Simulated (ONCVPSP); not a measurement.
# Pseudopotential generation for vanadium: ONCV, PBE

Aim: build the potential from the settings below, then test how well it stands in for the atom: other configurations, scattering, ghost states and the plane-wave cutoff that it needs.

The numbers are computed with ONCVPSP 4.0.1 (PBE, scalar-relativistic, spin-unpolarised reference atom).

**1. The design**

Typed settings, in words:

```
element                 : vanadium (V, Z = 23)
type                    : optimised norm-conserving Vanderbilt (ONCV)
frozen core             : [Ne]
valence charge          : 13
reference configuration : 3s2 3p6 3d3 4s1.5 4p0.5
partial waves           : 3s+4s: rc 1.60 bohr, ncon 5, nbas 8, qcut 10 1/bohr, 2 projectors; 3p+4p: rc 1.65 bohr, ncon 4, nbas 8, qcut 6.9 1/bohr, 2 projectors; 3d: rc 1.95 bohr, ncon 3, nbas 7, qcut 7.6 1/bohr, 2 projectors, debl 3.8 Ha
local potential         : polynomial inside 1.15 bohr (lpopt 5, dvloc0 -1 Ha)
core correction         : Teter function fitted to the true core (icmod 2), fcfact 0.25
```

The nodes and maxima of the atom's own shells, from an earlier all-electron run, set the scale for the radii.

All-electron outer shells of the reference configuration (PBE, scalar-relativistic, ld1.x):

```json
{"shell": "2s", "level (eV)": "-603.34", "outermost node (bohr)": "0.09", "outermost maximum (bohr)": "0.26"}
{"shell": "2p", "level (eV)": "-503.87", "outermost node (bohr)": "–", "outermost maximum (bohr)": "0.21"}
{"shell": "3s", "level (eV)": "-70.97", "outermost node (bohr)": "0.38", "outermost maximum (bohr)": "0.82"}
{"shell": "3p", "level (eV)": "-44.77", "outermost node (bohr)": "0.35", "outermost maximum (bohr)": "0.84"}
{"shell": "3d", "level (eV)": "-5.85", "outermost node (bohr)": "–", "outermost maximum (bohr)": "0.90"}
{"shell": "4s", "level (eV)": "-5.14", "outermost node (bohr)": "1.17", "outermost maximum (bohr)": "2.72"}
{"shell": "4p", "level (eV)": "-1.79", "outermost node (bohr)": "1.30", "outermost maximum (bohr)": "3.59"}
```

**2. The generation run**

V.dat

```
# ATOM AND REFERENCE CONFIGURATION
# atsym  z   nc   nv     iexc    psfile
  V 23.00    3    5        4      upf
#
#   n    l    f
    1    0    2.00
    2    0    2.00
    2    1    6.00
    3    0    2.00
    3    1    6.00
    3    2    3.00
    4    0    1.50
    4    1    0.50
#
# PSEUDOPOTENTIAL AND OPTIMIZATION
# lmax
    2
#
#   l,   rc,      ep,       ncon, nbas, qcut
    0    1.60    0.00    5    8   10.00
    1    1.65    0.00    4    8    6.90
    2    1.95    0.00    3    7    7.60
#
# LOCAL POTENTIAL
# lloc, lpopt,  rc(5),   dvloc0
    4    5    1.15   -1.00
#
# VANDERBILT-KLEINMAN-BYLANDER PROJECTORs
# l, nproj, debl
    0    2    2.90
    1    2    3.20
    2    2    3.80
#
# MODEL CORE CHARGE
# icmod, fcfact, rcfact
    2    0.25    1.15
#
# LOG DERIVATIVE ANALYSIS
# epsh1, epsh2, depsh
   -4.00    5.00    0.02
#
# OUTPUT GRID
# rlmax, drl
    6.00    0.01
#
# TEST CONFIGURATIONS
# ncnf
    4
# nvcnf
#   n    l    f
    5
    3    0    2.00
    3    1    6.00
    3    2    3.00
    4    0    2.00
    4    1    0.00
#
    5
    3    0    2.00
    3    1    6.00
    3    2    3.00
    4    0    1.00
    4    1    0.00
#
    5
    3    0    2.00
    3    1    6.00
    3    2    3.00
    4    0    0.00
    4    1    0.00
#
    5
    3    0    2.00
    3    1    6.00
    3    2    3.00
    4    0    1.00
    4    1    1.00
#
```

Started as:

```
$ oncvpsp.x < V.dat > V.out
```

What the program wrote to V.out (without the consistency checks and plot data):

```text
ONCVPSP  (Optimized Norm-Conservinng Vanderbilt PSeudopotential)
scalar-relativistic version 4.0.1

#   n    l    f        energy (Ha)
    1    0    2.00    -1.9717532E+02
    2    0    2.00    -2.2172513E+01
    2    1    6.00    -1.8516698E+01
    3    0    2.00    -2.6080454E+00
    3    1    6.00    -1.6454660E+00
    3    2    3.00    -2.1517104E-01
    4    0    1.50    -1.8890597E-01
    4    1    0.50    -6.5826903E-02

Reference configufation results
  iterations    28
  all-electron total energy (Ha)   -9.48944530D+02

Begin loop to  construct optimized pseudo wave functions
and semi-local pseudopoentials for all angular momenta

Calculating optimized projector #   1

 for l=   0

    Fraction of norm inside rc  0.950061
    Optimizing pswf for qcut=  10.01 a_B^-1,  ecut=  50.13 Ha
    Residual kinetic energy error=  8.76D-08 Ha

    Energy error per electron        Cutoff
         Ha          eV             Ha
         0.01000     0.27211       23.48
         0.00100     0.02721       31.20
         0.00010     0.00272       37.28
         0.00001     0.00027       42.10

Calculating optimized projector #   2

 for l=   0

    Fraction of norm inside rc  0.048855
    Optimizing pswf for qcut=  10.01 a_B^-1,  ecut=  50.13 Ha
    Residual kinetic energy error=  2.88D-08 Ha

    Energy error per electron        Cutoff
         Ha          eV             Ha
         0.01000     0.27211       14.50
         0.00100     0.02721       25.53
         0.00010     0.00272       33.17
         0.00001     0.00027       39.34

Calculating optimized projector #   1

 for l=   1

    Fraction of norm inside rc  0.923528
    Optimizing pswf for qcut=   6.91 a_B^-1,  ecut=  23.87 Ha
    Residual kinetic energy error=  5.85D-05 Ha

    Energy error per electron        Cutoff
         Ha          eV             Ha
         0.01000     0.27211       15.79
         0.00100     0.02721       19.65
         0.00010     0.00272       23.26
         0.00001     0.00027       62.20

Calculating optimized projector #   2

 for l=   1

    Fraction of norm inside rc  0.021788
    Optimizing pswf for qcut=   6.91 a_B^-1,  ecut=  23.87 Ha
    Residual kinetic energy error=  6.54D-06 Ha

    Energy error per electron        Cutoff
         Ha          eV             Ha
         0.01000     0.27211        9.99
         0.00100     0.02721       15.41
         0.00010     0.00272       19.69
         0.00001     0.00027       23.28

   Wellstate for l =  2  n =  6
     eigenvalue =   3.5848
     asymptotic potential =   4.0848
     half-point radius =  3.6981

Calculating optimized projector #   1

 for l=   2

    Fraction of norm inside rc  0.792627
    Optimizing pswf for qcut=   7.60 a_B^-1,  ecut=  28.87 Ha
    Residual kinetic energy error=  5.15D-06 Ha

    Energy error per electron        Cutoff
         Ha          eV             Ha
         0.01000     0.27211       18.92
         0.00100     0.02721       22.52
         0.00010     0.00272       25.40
         0.00001     0.00027       27.90

Calculating optimized projector #   2

 for l=   2

    Fraction of norm inside rc  0.171145
    Optimizing pswf for qcut=   7.60 a_B^-1,  ecut=  28.87 Ha
    Residual kinetic energy error=  2.26D-04 Ha

    Energy error per electron        Cutoff
         Ha          eV             Ha
         0.01000     0.27211       22.68
         0.00100     0.02721       26.45
         0.00010     0.00272       39.33
         0.00001     0.00027       92.85

Construct Vanderbilt / Kleinmman-Bylander projectors

B matrix Hermiticity error, ll=   0
   1   2    1.7213E-04

  Orthonormal projector coefficients  1.1762E+01  1.5072E+00

B matrix Hermiticity error, ll=   1
   1   2    7.0267E-05

  Orthonormal projector coefficients -1.5927E+01  2.1984E+00

B matrix Hermiticity error, ll=   2
   1   2    1.3181E-04

  Orthonormal projector coefficients -2.9948E+00 -1.6235E+00

Model core correction analysis
  based on d2Exc/dn_idn_j

d2excae - all-electron derivatives

   -4.223767D-02   -3.873649D-02   -2.613080D-02   -2.272172D-03
   -9.972851D-04
   -3.873685D-02   -3.674797D-02   -2.603523D-02   -2.768274D-03
   -1.082168D-03
   -2.613137D-02   -2.603555D-02   -2.392531D-02   -9.052349D-03
   -4.251452D-03
   -2.271764D-03   -2.767566D-03   -9.049986D-03   -3.076265D-02
   -2.433964D-02
   -9.972467D-04   -1.081995D-03   -4.248657D-03   -2.433463D-02
   -2.852193D-02

d2excps - pseudofunction derivatives with no core correction

   -4.516019D-02   -4.074893D-02   -2.559272D-02   -2.655714D-03
   -1.150634D-03
   -4.074965D-02   -3.837202D-02   -2.659065D-02   -2.983848D-03
   -1.185849D-03
   -2.559295D-02   -2.659073D-02   -2.605293D-02   -8.765739D-03
   -4.152646D-03
   -2.655301D-03   -2.983179D-03   -8.763400D-03   -3.073690D-02
   -2.433718D-02
   -1.150630D-03   -1.185690D-03   -4.149856D-03   -2.433218D-02
   -2.852297D-02

rms 2nd derivative error    1.012779E-03

amplitude prefactor, scale prefactor
    8.9252    1.2064

d2excps - pseudofunction derivatives with core correction

   -4.094511D-02   -3.855939D-02   -2.558718D-02   -2.289103D-03
   -1.044182D-03
   -3.855961D-02   -3.707672D-02   -2.666212D-02   -2.783252D-03
   -1.119820D-03
   -2.558738D-02   -2.666221D-02   -2.628374D-02   -8.743961D-03
   -4.147889D-03
   -2.288713D-03   -2.782570D-03   -8.741623D-03   -3.070689D-02
   -2.432817D-02
   -1.044148D-03   -1.119656D-03   -4.145101D-03   -2.432317D-02
   -2.851991D-02

rms 2nd derivative error    6.001397E-04

Pseudoatom total energy  -70.364570

Diagnostic tests using Vanderbilt-Kleinman-Bylander pseudopotentials
  1 or more projectors used as specified by nproj input data

   l    rcore       rmatch      e in        delta e   norm test  slope test

   0   1.6064161   1.6551903  -2.6080454   0.0000027   1.0001298   1.0001202
   0   1.6064161   1.6551903  -0.1889060   0.0000028   1.0000294   1.0000233

   1   1.6551903   1.7054455  -1.6454660  -0.0001514   1.0004036   1.0003405
   1   1.6551903   1.7054455  -0.0658269  -0.0000079   0.9997277   0.9999942

   2   1.9570026   2.0164214  -0.2151710  -0.0000226   0.9999958   0.9999438
   2   1.9570026   2.0164214   3.5848290  -0.0001351   1.0000193   1.0000193

 Testing for bound ghosts
   n   l    E NL Schr. Eq   E Basis Diag.   E Cutoff

   1   0       -2.608043       -2.608042    102.38
   2   0       -0.188903       -0.109015    102.38

   2   1       -1.645617       -1.645611    110.95
   3   1       -0.065835        0.078666    110.95

   3   2       -0.215194       -0.213970     67.46

 Testing for highly-localized positive-energy ghosts
       l    <radius>/rc     E Basis Diag.   E Cutoff

       1        0.545378        2.263265    110.95  WARNING - GHOST(+)

Test configuration 0

   n   l     f        eae           eps        diff
   1   0  2.0000 -197.17532468
   2   0  2.0000  -22.17251343
   2   1  6.0000  -18.51669769
   3   0  2.0000   -2.60804537   -2.60804265    2.72D-06
   3   1  6.0000   -1.64546598   -1.64561742   -1.51D-04
   3   2  3.0000   -0.21517104   -0.21519362   -2.26D-05
   4   0  1.5000   -0.18890597   -0.18890320    2.76D-06
   4   1  0.5000   -0.06582690   -0.06583477   -7.87D-06

    Total energies and differences
      AE_ref= -9.48944530D+02  AE_tst= -9.48944530D+02  dif=  0.00D+00
      PS_ref= -7.03645703D+01  PS_tst= -7.03645703D+01  dif=  1.85D-13
      PSP excitation error= -1.85D-13

Test configuration 1

   n   l     f        eae           eps        diff
   1   0  2.0000 -197.14807409
   2   0  2.0000  -22.14661950
   2   1  6.0000  -18.49072643
   3   0  2.0000   -2.58110520   -2.58084916    2.56D-04
   3   1  6.0000   -1.61848644   -1.61845843    2.80D-05
   3   2  3.0000   -0.18979533   -0.18960267    1.93D-04
   4   0  2.0000   -0.17280409   -0.17282864   -2.46D-05

    Total energies and differences
      AE_ref= -9.48944530D+02  AE_tst= -9.49005210D+02  dif= -6.07D-02
      PS_ref= -7.03645703D+01  PS_tst= -7.04252522D+01  dif= -6.07D-02
      PSP excitation error=  2.46D-06

Test configuration 2

   n   l     f        eae           eps        diff
   1   0  2.0000 -197.43076835
   2   0  2.0000  -22.42319692
   2   1  6.0000  -18.76782757
   3   0  2.0000   -2.86038284   -2.86113097   -7.48D-04
   3   1  6.0000   -1.89813177   -1.89883409   -7.02D-04
   3   2  3.0000   -0.46424935   -0.46487481   -6.25D-04
   4   0  1.0000   -0.40059060   -0.40052419    6.64D-05

    Total energies and differences
      AE_ref= -9.48944530D+02  AE_tst= -9.48720952D+02  dif=  2.24D-01
      PS_ref= -7.03645703D+01  PS_tst= -7.01409931D+01  dif=  2.24D-01
      PSP excitation error=  4.16D-07

Test configuration 3

   n   l     f        eae           eps        diff
   1   0  2.0000 -197.76674271
   2   0  2.0000  -22.75059963
   2   1  6.0000  -19.09595418
   3   0  2.0000   -3.18898994   -3.19151952   -2.53D-03
   3   1  6.0000   -2.22640120   -2.22847615   -2.07D-03
   3   2  3.0000   -0.78337509   -0.78532017   -1.95D-03

    Total energies and differences
      AE_ref= -9.48944530D+02  AE_tst= -9.48195594D+02  dif=  7.49D-01
      PS_ref= -7.03645703D+01  PS_tst= -6.96156660D+01  dif=  7.49D-01
      PSP excitation error=  3.20D-05

Test configuration 4

   n   l     f        eae           eps        diff
   1   0  2.0000 -197.20089520
   2   0  2.0000  -22.19679104
   2   1  6.0000  -18.54104149
   3   0  2.0000   -2.63333389   -2.63360638   -2.72D-04
   3   1  6.0000   -1.67076333   -1.67111625   -3.53D-04
   3   2  3.0000   -0.23880163   -0.23905786   -2.56D-04
   4   0  1.0000   -0.20332226   -0.20330137    2.09D-05
   4   1  1.0000   -0.07711309   -0.07711125    1.84D-06

    Total energies and differences
      AE_ref= -9.48944530D+02  AE_tst= -9.48882193D+02  dif=  6.23D-02
      PS_ref= -7.03645703D+01  PS_tst= -7.03022365D+01  dif=  6.23D-02
      PSP excitation error=  2.90D-06
```

Wall time 3.5 s (1 thread, shared host).

Partial waves on a coarse radial grid (AE all-electron, PS pseudo):

```csv
r (bohr),3s AE,3s PS
0.098,-0.0954,0.1117
0.195,-0.5938,0.2392
0.292,-0.4153,0.3922
0.390,0.0550,0.5681
0.488,0.5193,0.7484
0.585,0.8582,0.9081
0.682,1.0582,1.0269
0.780,1.1403,1.0914
0.878,1.1347,1.0973
0.975,1.0736,1.0529
1.072,0.9812,0.9727
1.170,0.8736,0.8712
1.268,0.7633,0.7629
1.365,0.6585,0.6585
1.463,0.5609,0.5609
1.560,0.4745,0.4744
1.658,0.3978,0.3978
1.755,0.3322,0.3322
1.852,0.2762,0.2762
1.950,0.2283,0.2282
2.047,0.1884,0.1884
2.145,0.1548,0.1547
2.242,0.1271,0.1271
2.340,0.1040,0.1039
2.438,0.0849,0.0849
2.535,0.0694,0.0694
```

Densities times 4π (e/bohr³); a dash where the program caps the true core:

```csv
r (bohr),pseudo valence,true core,model core
0.098,3.572,–,153.6
0.292,10.03,–,80.2
0.488,17.46,24.75,19.58
0.682,19.3,1.874,1.681
0.878,14.98,0.132,0.007171
1.072,8.959,0.009496,0.002653
1.268,4.532,0.000674,5.486e-05
1.463,2.195,4.935e-05,3.406e-05
1.658,1.113,3.66e-06,1.649e-05
1.852,0.6244,3e-07,0
2.047,0.3899,0,0
2.242,0.2668,0,0
2.438,0.1956,0,0
```

**3. The configuration tests of the same run**

The tests as a table, with energies relative to 3s2 3p6 3d3 4s1.5 4p0.5.

| valence configuration | charge | ΔE all-electron (eV) | error AE − PS (meV) |
| --- | --- | --- | --- |
| 3s2 3p6 3d3 4s2 4p0 | 0 | -1.651 | +0.1 |
| 3s2 3p6 3d3 4s1 4p0 | +1 | 6.084 | 0.0 |
| 3s2 3p6 3d3 4s0 4p0 | +2 | 20.380 | +0.9 |
| 3s2 3p6 3d3 4s1 4p1 | 0 | 1.696 | +0.1 |

**4. Logarithmic derivatives**

Taken from the files of the generation run. The phase is arctan(r·R′/R) of the radial function R, unwrapped, with energies in Ha. A pole is an energy at which the radial function vanishes at the test radius. The pseudo phase is shifted by a multiple of π to meet the all-electron one at the reference energy. Levels narrower than the energy grid can be missing from the poles. The last column is the largest difference on the grid between −0.5 and +0.5 Ha.

```tsv
channel	radius (bohr)	reference (Ha)	poles AE	poles PS	window around the reference with phases within 0.05 rad (Ha)	largest difference near zero (rad)
s	1.63	-0.19	-2.23	-2.23	the whole range	0.000
p	1.68	-0.07	-1.22	-1.22, 2.31	below 1.7	0.000
d	1.98	-0.22	0.12, 4.32	0.13, 4.33	below 1.4	0.003
```

Phases (rad) along the scan:

```csv
E (Ha),d AE,d PS,p AE,p PS
-3.98,1.352,1.352,1.229,1.230
-3.50,1.334,1.334,1.170,1.170
-3.02,1.310,1.311,1.063,1.063
-2.54,1.279,1.279,0.794,0.794
-2.06,1.232,1.233,-0.326,-0.326
-1.58,1.156,1.157,-1.352,-1.352
-1.10,0.992,0.994,-1.617,-1.617
-0.62,0.342,0.346,-1.752,-1.753
-0.14,-1.285,-1.285,-1.869,-1.869
0.34,-1.709,-1.706,-2.012,-2.012
0.82,-1.991,-1.980,-2.246,-2.246
1.30,-2.568,-2.529,-2.711,-2.720
1.78,-3.746,-3.709,-3.469,-3.530
2.26,-4.286,-4.278,-4.019,-4.396
2.74,-4.482,-4.480,-4.285,-7.318
3.22,-4.582,-4.582,-4.425,-7.518
3.70,-4.648,-4.648,-4.511,-7.619
4.18,-4.699,-4.698,-4.570,-7.683
4.66,-4.745,-4.742,-4.614,-7.729
```

**5. Plane-wave cutoff and ghosts**

From the same output: the cutoffs (Ha) at which the residual kinetic energy of the hardest occupied pseudo-wave falls to 1 and 0.1 mHa per electron are 31 Ha and 37 Ha.

The program's own ghost test: no bound ghost flagged; GHOST(+) flagged for p at 61.6 eV.

Cutoff (Ha) at which the first wave of each channel reaches a given error (Ha per electron):

```csv
error,s,p,d
1.0e-02,23.5,15.8,18.9
3.2e-03,27.6,17.9,20.9
1.0e-03,31.2,19.6,22.5
3.2e-04,34.4,21.4,24.2
1.0e-04,37.3,23.3,25.4
3.2e-05,40.0,30.0,26.6
1.0e-05,42.1,62.2,27.9
```

**6. What came out**

| quantity | value |
| --- | --- |
| cutoffs for 1 and 0.1 mHa per electron, occupied waves | 31 Ha and 37 Ha |
| bound ghosts | none found |
| GHOST(+) flags | p at 62 eV |
| largest test error (AE − PS) | +0.9 meV, for 3s2 3p6 3d3 4s0 4p0 |
| largest phase difference near zero energy, channels read | 0.003 rad |
| rms error of d²Exc/dn², without and with the model core | 1.01 and 0.60 mHa |

**Reading.** By total energies transferability is very good: the largest error is 0.9 meV on 20.4 eV, for 3s2 3p6 3d3 4s0 4p0. It counts as of middling hardness, with 31 Ha needed at the looser tolerance. At the looser tolerance the 3s wave is the slowest; 4s needs 26 Ha. The program's ghost test flags no bound state. Near zero energy the phases of the channels with partial waves agree within 0.003 rad. The program also flags highly localised states, GHOST(+) (p). These are tests on the free atom; a crystal test is still owed.
